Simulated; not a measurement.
# Sm2ZnTe3: from a guess to a relaxed structure, part 2 of 2

Where does this trial cell of Sm2ZnTe3 go when cell and atoms are let free?

DFT PBE, scalar-relativistic, plane waves, PAW; 4f electrons in the core of a trivalent norm-conserving potential.

## Step 4: Relaxation on the finer mesh

The end of the coarse run is made exact in the group found at a tolerance of 0.06 Å and reduced to its primitive cell.

input.yaml

```yaml
crystal:
  lattice:
    - [5.9426436727, 0.0, 0.0]
    - [-2.9713218363, 5.1464803862, 0.0]
    - [0.0, 0.0, 6.0926342031]
  atoms:
    - { symbol: Sm, position: [0.3333333333, 0.6666666667, 0.0] }
    - { symbol: Sm, position: [0.6666666667, 0.3333333333, 0.0] }
    - { symbol: Zn, position: [0.0, 0.0, 0.0] }
    - { symbol: Te, position: [0.3333333333, 0.6666666667, 0.5] }
    - { symbol: Te, position: [0.6666666667, 0.3333333333, 0.5] }
    - { symbol: Te, position: [0.0, 0.0, 0.5] }
basis:
  ecutwfc: 690
kpoints:
  mp_grid: { grid: [6, 6, 6] }
hamiltonian:
  xc: pbe
  pseudopotentials:
    kind: paw
    paw: { Sm: "pseudopotentials/pbe/nc/lanthanide_3plus/Sm.nc.paw" }
scf:
  occupations: { method: gaussian, width: 0.1 }
output:
  forces: true
  stress: true
  eigenvalues: true
relax:
  adjacent_minimum: "off"
  f_tol: 0.01
  max_steps: 80
  cell: { stress_tol: 0.05 }
```

Run with:

```sh
$ dft run input.yaml --threads 1 --pin off --max-ram 2560MiB --backend cpu --events-out ev --progress --plain --runs-dir out
```

Standard output, shortened:

```text
Warning: RAYON_NUM_THREADS=1 ignored (pool sized by the plan → 1); use --threads N
Sm: read from a norm-conserving record beside PAW files; such a site has no one-centre terms, and under a hybrid no exact exchange with its core (scaled_semilocal), whatever hamiltonian.pseudopotentials.frozen_core_exchange says
[...]
Pseudopotentials: kind: paw
Pseudopotential: Sm, nc, valence charge 11, recommended cutoff 680.284656 eV (normal), <dir>
Pseudopotential: Zn, paw, valence charge 12, recommended cutoff 420 eV (normal), Zn.paw
Pseudopotential: Te, paw, valence charge 16, recommended cutoff 420 eV (normal), Te.paw
Functional definition: PBE
[...]
Crystal: 6 atoms, lattice volume = 186.335 Å³
Basis set: ecut = 690 eV, 7641 PW (Γ), exchange–correlation on 108×108×108 points (8 copies of the dense FFT grid, shifted against one another)
[...]
--- Relaxed structure (3 steps of the walk, 3 accepted, 1 SCFs on fresh bases) ---
  F+E_penalty+E_count = -26439.26323512 eV   max|allowed force component| = 9.368e-17 eV/Å   (the final SCF, on the basis selected at the relaxed cell)
  cell:  # Å, volume = 184.8025 Å³
    - [5.911438428569935, -2.8715833105319273e-11, 1.5896007863178525e-30]
    - [-2.9557192142600983, 5.119455852063483, -2.8367965197838497e-19]
    - [-1.6435031394626765e-33, -3.358326896566351e-19, 6.106477586451291]
  atoms:
    - { symbol: Sm, position: [0.3333333333333333, 0.6666666666666666, -2.6481536735324493e-34] }
    - { symbol: Sm, position: [0.6666666666666665, 0.33333333333333326, 2.467597741246146e-34] }
    - { symbol: Zn, position: [1.9073299306187872e-35, 4.534851842585419e-35, -1.1591269220898192e-69] }
    - { symbol: Te, position: [0.3333333333333333, 0.6666666666666666, 0.5000000000000001] }
    - { symbol: Te, position: [0.6666666666666665, 0.33333333333333326, 0.5000000000000001] }
    - { symbol: Te, position: [-1.8055593228630336e-35, 5.416677968589101e-35, 0.5000000000000001] }
```

Run time: 2.4 min. Hardware: 1 thread of Arm Neoverse V1, shared host; peak memory 0.76 GiB.

The steps of the relaxation:

```
step  E - E(step 1) (eV/cell)  largest force component (eV/Å)  pressure (GPa)  volume (Å³)
   1                   0.0000                          0.0000           -0.14       186.34
   2                  -0.0016                          0.0000           -0.06       185.46
   3                  -0.0020                          0.0000            0.01       184.80
   4                  -0.0020                          0.0000            0.01       184.80
```

Step 1 is the start. Step 4 repeats the geometry before it on a plane-wave basis chosen anew for that cell, so its energy need not be comparable with the rows above.

|  | before | after | change |
| --- | --- | --- | --- |
| a (Å) | 5.943 | 5.911 | -0.5 % |
| b (Å) | 5.943 | 5.911 | -0.5 % |
| c (Å) | 6.093 | 6.106 | +0.2 % |
| volume (Å³/atom) | 31.06 | 30.80 | -0.8 % |
| shortest distance (Å) | 3.046 | 3.053 | +0.2 % |
| space group (0.01 Å) | P6/mmm | P6/mmm | same |

Forces and stress were held to the start's 24 operations: a distortion of lower symmetry was not tested.

## Step 5: Changing settings: chi_scale 0.3

Changes to input.yaml since step 4:

```diff
@@ -2,5 +2,5 @@
   lattice:
-    - [5.9426436727, 0.0, 0.0]
-    - [-2.9713218363, 5.1464803862, 0.0]
-    - [0.0, 0.0, 6.0926342031]
+    - [5.9114384286, 0.0, 0.0]
+    - [-2.9557192143, 5.1194558521, 0.0]
+    - [0.0, 0.0, 6.1064775865]
   atoms:
@@ -23,10 +23,6 @@
   occupations: { method: gaussian, width: 0.1 }
+  initial_density: { chi_scale: 0.3 }
 output:
   forces: true
+  eigenvalues: true
   stress: true
-  eigenvalues: true
-relax:
-  adjacent_minimum: "off"
-  f_tol: 0.01
-  max_steps: 80
-  cell: { stress_tol: 0.05 }
```

Run with:

```sh
$ dft run input.yaml --threads 1 --pin off --max-ram 2560MiB --backend cpu --events-out ev --progress --plain --runs-dir out
```

Standard output, shortened:

```text
Warning: RAYON_NUM_THREADS=1 ignored (pool sized by the plan → 1); use --threads N
Sm: read from a norm-conserving record beside PAW files; such a site has no one-centre terms, and under a hybrid no exact exchange with its core (scaled_semilocal), whatever hamiltonian.pseudopotentials.frozen_core_exchange says
[...]
Pseudopotentials: kind: paw
Pseudopotential: Sm, nc, valence charge 11, recommended cutoff 680.284656 eV (normal), <dir>
Pseudopotential: Zn, paw, valence charge 12, recommended cutoff 420 eV (normal), Zn.paw
Pseudopotential: Te, paw, valence charge 16, recommended cutoff 420 eV (normal), Te.paw
Functional definition: PBE
[...]
Crystal: 6 atoms, lattice volume = 184.802 Å³
Basis set: ecut = 690 eV, 7623 PW (Γ), exchange–correlation on 108×108×108 points (8 copies of the dense FFT grid, shifted against one another)
[...]
SCF iter  12: F=-26439.263235 eV  HF=-26439.263235 eV  |F-HF|=3.58e-8  |Δ(HF+E_count)|=   2.57e-8  Δρ=2.76e-6  dr2=5.29e-8  ethr=1.22e-10  ⟨swp⟩=15.1  Hψ=8157  notcnv=0
[...]
SCF converged after 12 iterations
Free energy (F): -26439.263235 eV
[...]
E sigma→0 (E₀):  -26439.241216 eV
Entropy (-TS):   -0.044037 eV (-7.340 meV/atom)
Fermi energy:    9.735531 eV
[...]
--- Forces (eV/Å), atoms counted from 1 ---
  atom   1  Sm     0.00000000     0.00000000    -0.00000000
  atom   2  Sm    -0.00000000     0.00000000     0.00000000
  atom   3  Zn     0.00000000    -0.00000000     0.00000000
  atom   4  Te    -0.00000000    -0.00000000    -0.00000000
  atom   5  Te     0.00000000     0.00000000     0.00000000
  atom   6  Te     0.00000000    -0.00000000     0.00000000
[...]
--- Stress (GPa, compression-positive) ---
        0.005852      -0.000000      -0.000000
       -0.000000       0.005852      -0.000000
       -0.000000      -0.000000       0.018007
  P = ⅓ Tr σ = 0.0099 GPa (0.099 kbar)
--- Band table (eV; the first three rows and the last of 28) ---
[...]
```

It took 45 s on 1 thread of Arm Neoverse V1, shared host; peak memory 0.73 GiB.

```tsv
run	ending	energy change	pressure (GPa)	gap (eV)	force (eV/Å)	cycles	time
step 4	converged	0	0.0	0.00	0.00	-	2.4 min
variant	converged	0.0 meV/atom	0.0	0.00	0.00	12	45 s
```

With the changed start the energy agrees within 0.5 meV/atom.

## Step 6: Outcome

This closing draws on all 2 parts. Changes of volume or cell count from the first structure of part 1.

| quantity | value |
| --- | --- |
| symmetry at the end (tolerance 0.05 Å) | space group P6/mmm (No. 191) |
| conventional cell | a = 5.911 Å, b = 5.911 Å, c = 6.106 Å, α = 90.00°, β = 90.00°, γ = 120.00° |
| volume | 30.80 Å³/atom |
| energy over the elements | +0.02 eV/atom |
| gap on the mesh | none (metal) |

What this shows: The space group P6/mmm (No. 191) is kept, and the volume per atom shrinks by 11.5 % from the first guess. The formation energy of this structure is too near zero to say whether it is bound against the elements. No finished test with a distortion of lower symmetry is shown, so the end may be a saddle point. The runs treat Sm, Te without spin-orbit coupling. The lanthanide's 4f electrons sit in the core of its potential, so it is trivalent by construction and shows no f bands or moments.

